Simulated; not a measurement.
# 64-atom supercell of zincblende CdSe

What do PBEsol, HSE06 and r²SCAN give for the perfect crystal in this cell, and at what cost?

Program: an electronic-structure code, PAW, plane waves. These are calculated values, not measurements.

## (1) The system as built

64 atoms (32 Cd, 32 Se); a = 12.160 Å, b = 12.160 Å, c = 12.160 Å, α = 90.00°, β = 90.00°, γ = 90.00°.

Steps to follow: (2) PBEsol single point at the single k point (¼, ¼, ¼), on 1 × data-centre GPU with 8 threads; (3) HSE06 single point at the single k point (¼, ¼, ¼), on 1 × data-centre GPU with 8 threads; (4) r²SCAN single point at the single k point (¼, ¼, ¼), on 1 × data-centre GPU with 8 threads.

## (2) PBEsol on the given atoms

The input, in.yaml:

```yaml
crystal:
  lattice:
    - [12.160000, 0.000000, 0.000000]
    - [0.000000, 12.160000, 0.000000]
    - [0.000000, 0.000000, 12.160000]
  atoms:
    - { symbol: Cd, position: [0.000000, 0.000000, 0.000000] }
    - { symbol: Cd, position: [0.000000, 0.000000, 0.500000] }
    - { symbol: Cd, position: [0.000000, 0.500000, 0.000000] }
    - { symbol: Cd, position: [0.000000, 0.500000, 0.500000] }
    - { symbol: Cd, position: [0.500000, 0.000000, 0.000000] }
    - { symbol: Cd, position: [0.500000, 0.000000, 0.500000] }
    - { symbol: Cd, position: [0.500000, 0.500000, 0.000000] }
    - { symbol: Cd, position: [0.500000, 0.500000, 0.500000] }
    - { symbol: Cd, position: [0.250000, 0.250000, 0.000000] }
    - { symbol: Cd, position: [0.250000, 0.250000, 0.500000] }
    - { symbol: Cd, position: [0.250000, 0.750000, 0.000000] }
    - { symbol: Cd, position: [0.250000, 0.750000, 0.500000] }
    - { symbol: Cd, position: [0.750000, 0.250000, 0.000000] }
    - { symbol: Cd, position: [0.750000, 0.250000, 0.500000] }
    - { symbol: Cd, position: [0.750000, 0.750000, 0.000000] }
    - { symbol: Cd, position: [0.750000, 0.750000, 0.500000] }
    - { symbol: Cd, position: [0.250000, 0.000000, 0.250000] }
    - { symbol: Cd, position: [0.250000, 0.000000, 0.750000] }
    - { symbol: Cd, position: [0.250000, 0.500000, 0.250000] }
    - { symbol: Cd, position: [0.250000, 0.500000, 0.750000] }
    - { symbol: Cd, position: [0.750000, 0.000000, 0.250000] }
    - { symbol: Cd, position: [0.750000, 0.000000, 0.750000] }
    - { symbol: Cd, position: [0.750000, 0.500000, 0.250000] }
    - { symbol: Cd, position: [0.750000, 0.500000, 0.750000] }
    - { symbol: Cd, position: [0.000000, 0.250000, 0.250000] }
    - { symbol: Cd, position: [0.000000, 0.250000, 0.750000] }
    - { symbol: Cd, position: [0.000000, 0.750000, 0.250000] }
    - { symbol: Cd, position: [0.000000, 0.750000, 0.750000] }
    - { symbol: Cd, position: [0.500000, 0.250000, 0.250000] }
    - { symbol: Cd, position: [0.500000, 0.250000, 0.750000] }
    - { symbol: Cd, position: [0.500000, 0.750000, 0.250000] }
    - { symbol: Cd, position: [0.500000, 0.750000, 0.750000] }
    - { symbol: Se, position: [0.125000, 0.125000, 0.125000] }
    - { symbol: Se, position: [0.125000, 0.125000, 0.625000] }
    - { symbol: Se, position: [0.125000, 0.625000, 0.125000] }
    - { symbol: Se, position: [0.125000, 0.625000, 0.625000] }
    - { symbol: Se, position: [0.625000, 0.125000, 0.125000] }
    - { symbol: Se, position: [0.625000, 0.125000, 0.625000] }
    - { symbol: Se, position: [0.625000, 0.625000, 0.125000] }
    - { symbol: Se, position: [0.625000, 0.625000, 0.625000] }
    - { symbol: Se, position: [0.375000, 0.375000, 0.125000] }
    - { symbol: Se, position: [0.375000, 0.375000, 0.625000] }
    - { symbol: Se, position: [0.375000, 0.875000, 0.125000] }
    - { symbol: Se, position: [0.375000, 0.875000, 0.625000] }
    - { symbol: Se, position: [0.875000, 0.375000, 0.125000] }
    - { symbol: Se, position: [0.875000, 0.375000, 0.625000] }
    - { symbol: Se, position: [0.875000, 0.875000, 0.125000] }
    - { symbol: Se, position: [0.875000, 0.875000, 0.625000] }
    - { symbol: Se, position: [0.375000, 0.125000, 0.375000] }
    - { symbol: Se, position: [0.375000, 0.125000, 0.875000] }
    - { symbol: Se, position: [0.375000, 0.625000, 0.375000] }
    - { symbol: Se, position: [0.375000, 0.625000, 0.875000] }
    - { symbol: Se, position: [0.875000, 0.125000, 0.375000] }
    - { symbol: Se, position: [0.875000, 0.125000, 0.875000] }
    - { symbol: Se, position: [0.875000, 0.625000, 0.375000] }
    - { symbol: Se, position: [0.875000, 0.625000, 0.875000] }
    - { symbol: Se, position: [0.125000, 0.375000, 0.375000] }
    - { symbol: Se, position: [0.125000, 0.375000, 0.875000] }
    - { symbol: Se, position: [0.125000, 0.875000, 0.375000] }
    - { symbol: Se, position: [0.125000, 0.875000, 0.875000] }
    - { symbol: Se, position: [0.625000, 0.375000, 0.375000] }
    - { symbol: Se, position: [0.625000, 0.375000, 0.875000] }
    - { symbol: Se, position: [0.625000, 0.875000, 0.375000] }
    - { symbol: Se, position: [0.625000, 0.875000, 0.875000] }
  symmetry: { detect: false }
kpoints:
  mp_grid: { grid: [1, 1, 1], shift: [0.25, 0.25, 0.25] }
hamiltonian:
  xc: pbesol
scf:
  occupations: { method: fermi_dirac, width: 0.01 }
output:
  forces: true
  eigenvalues: true
  stress: true
  populations: true
  eigenstates: { kpoints: [[0.25, 0.25, 0.25]], e_range: [-6.0, 6.0], localisation: true }
```

Only the run's report was kept, not its log:

```tsv
item	value
plane waves	35033
k points	1
bands	692
electrons	1152
SCF iterations	8
free energy (eV)	-435501.1119
E at zero smearing (eV)	-435501.1119
Fermi energy (eV)	8.058
largest force (eV/Å)	0.028 on atom 1
pressure (GPa)	0.05
```

Wall time 24 s (1 × data-centre GPU with 8 threads, shared host); peak host memory 4.1 GiB.

Top filled level 7.236 eV, lowest empty level 8.873 eV: 1.64 eV apart at the single k point (¼, ¼, ¼).

The states next to the gap (eigenstates.tsv), from the top filled level:

```tsv
level (eV)	spin	filling	atoms sharing it	main element	its share	largest atom
-0.51	both	2.00	32.7	Se	0.76	–
-0.51	both	2.00	32.6	Se	0.76	–
-0.33	both	2.00	41.1	Se	0.79	–
-0.33	both	2.00	41.9	Se	0.79	–
-0.33	both	2.00	41.1	Se	0.79	–
0.00	both	2.00	46.3	Se	0.81	–
0.00	both	2.00	46.3	Se	0.81	–
1.64	both	0.00	64.0	Se	0.50	–
```

## (3) HSE06 on the same atoms

Changes to in.yaml since step 2:

```diff
@@ -74,3 +74,3 @@
 hamiltonian:
-  xc: pbesol
+  xc: hse06
 scf:
@@ -80,3 +80,2 @@
   eigenvalues: true
-  stress: true
   populations: true
```

Only the run's report was kept, not its log:

```tsv
item	value
plane waves	35033
k points	1
bands	692
electrons	1152
SCF iterations	18
outer exchange loops	2
free energy (eV)	-439364.1509
E at zero smearing (eV)	-439364.1509
Fermi energy (eV)	8.089
largest force (eV/Å)	0.023 on atom 5
```

It took 2.3 min on 1 × data-centre GPU with 8 threads, shared host; peak host memory 6.8 GiB.

At the single k point (¼, ¼, ¼) the filled levels end at 6.774 eV and the empty ones begin at 9.398 eV, a spacing of 2.62 eV.

Frontier states and how far they spread:

```tsv
level (eV)	spin	filling	atoms sharing it	main element	its share	largest atom
-0.50	both	2.00	33.1	Se	0.78	–
-0.50	both	2.00	38.8	Se	0.78	–
-0.35	both	2.00	40.7	Se	0.80	–
-0.35	both	2.00	41.2	Se	0.80	–
-0.35	both	2.00	43.0	Se	0.80	–
0.00	both	2.00	45.6	Se	0.82	–
0.00	both	2.00	45.6	Se	0.82	–
2.62	both	0.00	63.6	Cd	0.54	–
```

## (4) Single point with r²SCAN

Changes to in.yaml since step 3:

```diff
@@ -74,3 +74,3 @@
 hamiltonian:
-  xc: hse06
+  xc: r2scan
 scf:
```

From the report of the run (the log itself wasn't saved):

```tsv
item	value
plane waves	45769
k points	1
bands	692
electrons	1152
SCF iterations	8
free energy (eV)	-439930.5544
E at zero smearing (eV)	-439930.5544
Fermi energy (eV)	8.145
largest force (eV/Å)	0.026 on atom 1
```

Wall time 30 s (1 × data-centre GPU with 8 threads, shared host); peak host memory 6.3 GiB.

Top filled level 7.071 eV, lowest empty level 9.212 eV: 2.14 eV apart at the single k point (¼, ¼, ¼).

The states next to the gap (eigenstates.tsv), from the top filled level:

```tsv
level (eV)	spin	filling	atoms sharing it	main element	its share	largest atom
-0.49	both	2.00	33.0	Se	0.77	–
-0.49	both	2.00	34.4	Se	0.77	–
-0.33	both	2.00	40.7	Se	0.80	–
-0.33	both	2.00	41.3	Se	0.80	–
-0.33	both	2.00	42.0	Se	0.80	–
0.00	both	2.00	46.1	Se	0.81	–
0.00	both	2.00	46.1	Se	0.81	–
2.14	both	0.00	63.7	Cd	0.53	–
```

## (5) What came out

```
 level           time  top filled to lowest empty (eV)  energy (eV/atom)  pressure (GPa)
PBEsol     24 s (GPU)                             1.64        -6804.7049            0.05
 HSE06  2.3 min (GPU)                             2.62        -6865.0649               -
r²SCAN     30 s (GPU)                             2.14        -6873.9149               -
```

**In words.** At the same k points, PBEsol gives a spacing 0.99 eV smaller and r²SCAN gives a spacing 0.48 eV smaller than the 2.62 eV of HSE06. The price of HSE06 is about 5.6 times the time of PBEsol here. Spin–orbit coupling is left out, which matters for the band edges of the heavier elements here. With one k point the spacing samples only the states that fold onto it, so it can exceed the gap over the zone.
